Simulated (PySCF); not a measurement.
**NbH2SO2F (SMILES [OH][Nb]([OH])([F])=[S]): levels of theory compared**

Wanted: a comparison of 6 runs (HF/STO-3G, HF/def2-SVP, PBE0/3-21G, B3LYP/def2-SVP, PBE0/def2-SVP, r2SCAN/def2-TZVP) of NbH2SO2F. The job is set up through a Python script.

The results are computed with PySCF 2.14.0.

### Step 1. Starting point

NbH2SO2F: 7 atoms, total charge 0, spin state singlet. SMILES: `[OH][Nb]([OH])([F])=[S]`. Geometry: relaxed at PBE0-D4/def2-TZVP. This is one conformer, not always the lowest.

Bond lengths: O1–Nb2 1.876 Å, Nb2–O3 1.876 Å, Nb2–F4 1.864 Å, Nb2–S5 2.142 Å, O1–H6 0.959 Å, O3–H7 0.959 Å. Angles: O1–Nb2–O3 108.7°, O1–Nb2–F4 109.9°, O1–Nb2–S5 109.2°, O3–Nb2–F4 109.9°, O3–Nb2–S5 109.2°, F4–Nb2–S5 109.8°, Nb2–O1–H6 131.1°, Nb2–O3–H7 131.0°.

### Step 2. Energy and gradient at HF/STO-3G (run 1)

The input, calc.py:

```python
import pyscf.grad
from pyscf import gto, scf

molecule = gto.M(
    atom='''
O     -1.440400     0.530600     0.759300
Nb    -0.085900    -0.161800    -0.337900
O      1.166300    -1.049500     0.740200
F     -0.815300    -1.350200    -1.574900
S      0.883100     1.449000    -1.364100
H     -1.755800     1.428000     0.880200
H      2.109200    -0.914200     0.851300
''',
    verbose=4,
    basis='sto-3g',
    max_memory=1860,
)

hf = scf.RHF(molecule)
hf.conv_tol = 1e-10
hf.kernel()
if not hf.converged:
    hf = hf.newton().run(hf.mo_coeff, hf.mo_occ)

e_tot = hf.e_tot
print('E(%s) = %.9f' % ('HF', e_tot))
grad = hf.Gradients().kernel()
dip = hf.dip_moment()
pop, q = hf.mulliken_pop()
```

Launch:

```sh
$ OMP_NUM_THREADS=1 python calc.py
```

Standard output:

```text
PySCF version 2.14.0

[... 67 lines left out ...]
converged SCF energy = -4356.31775547872
[... 14 lines left out ...]
Dipole moment(X, Y, Z, Debye):  0.16015,  0.24982,  1.39041
[... 61 lines left out ...]
charge of    6H =      0.20995
```

It took 5.7 s on 1 thread of Intel Xeon at 2.70GHz, shared host; peak memory 0.12 GiB.

### Step 3. Energy and gradient at HF/def2-SVP (core potential) (run 2)

The input, mol.xyz:

```xyz
7

O     -1.440400     0.530600     0.759300
Nb    -0.085900    -0.161800    -0.337900
O      1.166300    -1.049500     0.740200
F     -0.815300    -1.350200    -1.574900
S      0.883100     1.449000    -1.364100
H     -1.755800     1.428000     0.880200
H      2.109200    -0.914200     0.851300
```

The input, run.py:

```python
# [OH][Nb]([OH])([F])=[S]
import pyscf.grad
from pyscf import gto

mol = gto.M(
    atom='mol.xyz',
    max_memory=1860,
    basis='def2-svp',
    ecp={'Nb': 'def2-svp'},
    verbose=4,
)

mf = mol.RHF()
mf.conv_tol = 1e-10
mf.kernel()
if not mf.converged:
    mf = mf.newton().run(mf.mo_coeff, mf.mo_occ)

energy = mf.e_tot
print('E(%s) = %.9f' % ('HF', energy))
grad = mf.Gradients().kernel()
mf.analyze()
```

Launch:

```sh
$ OMP_NUM_THREADS=1 python run.py
```

Standard output:

```text
PySCF version 2.14.0

[... 87 lines left out ...]
One-electron Energy =                -1526.170139709597379
[... 14 lines left out ...]
MO #10  energy= -1.86156195764389  occ= 2
[... 12 lines left out ...]
MO #23  energy= -0.564561755784368 occ= 2
[... 12 lines left out ...]
MO #36  energy= 0.122806656524782  occ= 0
[... 12 lines left out ...]
MO #49  energy= 0.722459188658     occ= 0
[... 12 lines left out ...]
MO #62  energy= 1.25225830516323   occ= 0
[... 12 lines left out ...]
MO #75  energy= 1.66575941324934   occ= 0
[... 12 lines left out ...]
MO #88  energy= 3.04636330794464   occ= 0
[... 12 lines left out ...]
MO #101 energy= 36.7087074673108   occ= 0
[... 111 lines left out ...]
Dipole moment(X, Y, Z, Debye):  0.42454,  0.67550,  2.25813
```

It took 18 s on 1 thread of Intel Xeon at 2.70GHz, shared host; peak memory 0.22 GiB.

### Step 4. Energy and gradient at PBE0/3-21G (run 3)

The input, start.xyz:

```xyz
7
FH2NbO2S
O     -1.440400     0.530600     0.759300
Nb    -0.085900    -0.161800    -0.337900
O      1.166300    -1.049500     0.740200
F     -0.815300    -1.350200    -1.574900
S      0.883100     1.449000    -1.364100
H     -1.755800     1.428000     0.880200
H      2.109200    -0.914200     0.851300
```

The input, input.py:

```python
import pyscf.grad
from pyscf import gto, dft

mol = gto.Mole()
mol.atom = 'start.xyz'
mol.spin = 0
mol.max_memory = 1860
mol.verbose = 3
mol.basis = '3-21g'
mol.build()

mf = dft.RKS(mol)
mf.xc = 'pbe0'
mf.conv_tol = 1e-10
mf.grids.level = 5
mf.kernel()
if not mf.converged:
    mf = mf.newton().run(mf.mo_coeff, mf.mo_occ)

energy = mf.e_tot
print('Final energy', energy)
grad = mf.Gradients().kernel()
dip = mf.dip_moment()
pop, q = mf.mulliken_pop()
```

Launch:

```sh
$ OMP_NUM_THREADS=1 python input.py
```

Standard output:

```text
converged SCF energy = -4383.6721233261
Final energy -4383.672123326101
[... 10 lines left out ...]
Dipole moment(X, Y, Z, Debye):  0.34279,  0.53900,  2.38442
[... 88 lines left out ...]
charge of    6H =      0.42454
```

Wall time 36 s (1 thread of Intel Xeon at 2.70GHz, shared host); peak memory 0.78 GiB.

Runs 4 to 5 aren't shown in full; the table further down has their settings and results.

### Step 5. Energy and forces at r2SCAN/def2-TZVP (core potential) (run 6)

The input, input.xyz:

```xyz
7

O     -1.440400     0.530600     0.759300
Nb    -0.085900    -0.161800    -0.337900
O      1.166300    -1.049500     0.740200
F     -0.815300    -1.350200    -1.574900
S      0.883100     1.449000    -1.364100
H     -1.755800     1.428000     0.880200
H      2.109200    -0.914200     0.851300
```

The input, input.py:

```python
# [OH][Nb]([OH])([F])=[S]
import pyscf.grad
from pyscf import gto, dft

mol = gto.M(
    atom='input.xyz',
    basis='def2-tzvp',
    ecp={'Nb': 'def2-svp'},
    verbose=4,
    spin=0,
    max_memory=1860,
)

mf = dft.RKS(mol)
mf.xc = 'r2scan'
mf.conv_tol = 1e-10
mf.grids.level = 5
mf.kernel()
if not mf.converged:
    mf = mf.newton().run(mf.mo_coeff, mf.mo_occ)

etot = mf.e_tot
print('Final energy', etot)
grad = mf.Gradients().kernel()
dip = mf.dip_moment()
pop, q = mf.mulliken_pop()
```

Launch:

```sh
$ OMP_NUM_THREADS=1 python input.py
```

Standard output:

```text
PySCF version 2.14.0

[... 90 lines left out ...]
converged SCF energy = -706.942144723773
Final energy -706.9421447237726
[... 14 lines left out ...]
Dipole moment(X, Y, Z, Debye):  0.35036,  0.55438,  2.13684
[... 190 lines left out ...]
charge of    6H =      0.36141
```

Wall time 3.6 min (1 thread of Intel Xeon at 2.70GHz, shared host); peak memory 2.5 GiB.

### Step 6. The series

```
run                              level  core potential  integration grid   energy (Eh)  dipole moment (D)  HOMO energy (eV)  LUMO energy (eV)  wall time
  1                          HF/STO-3G               –                 –  -4356.317755               1.42             -6.53              6.00      5.7 s
  2       HF/def2-SVP (core potential)        def2-svp                 –   -704.103164               2.39            -10.62              1.56       18 s
  3                         PBE0/3-21G               –                 5  -4383.672123               2.47             -8.02             -2.38       36 s
  4    B3LYP/def2-SVP (core potential)        def2-svp                 5   -706.615573               2.28             -7.60             -2.03       63 s
  5     PBE0/def2-SVP (core potential)        def2-svp                 5   -706.173147               2.31             -7.92             -1.90       67 s
  6  r2SCAN/def2-TZVP (core potential)        def2-svp                 5   -706.942145               2.24             -7.04             -2.72    3.6 min
```

### Step 7. Outcome

| quantity | value |
| --- | --- |
| run 6: total energy | -706.94214 Eh |
| run 6: dipole moment | 2.24 D |
| run 6: HOMO energy | -7.04 eV |
| run 6: LUMO energy | -2.72 eV |
| run 6: HOMO–LUMO gap | 4.32 eV |
| run 6: largest force on an atom | 0.404 eV/Å |

What this shows: The dipole moment (its size) runs from 1.42 D (HF/STO-3G) to 2.47 D (PBE0/3-21G). The two ends differ in method and basis. The HOMO–LUMO gap runs from 4.32 eV (r2SCAN/def2-TZVP) to 12.53 eV (HF/STO-3G). The two ends differ in method and basis and core potential. Totals of different functionals can't be ranked against each other. Some runs of one species differ in core potentials or relativity; totals across that change don't compare. In run 1 the basis is minimal, so the values are rough. In runs 1, 3 relativity is left out where basis or elements ask for it. All runs together took 6.8 min, the longest 3.6 min.
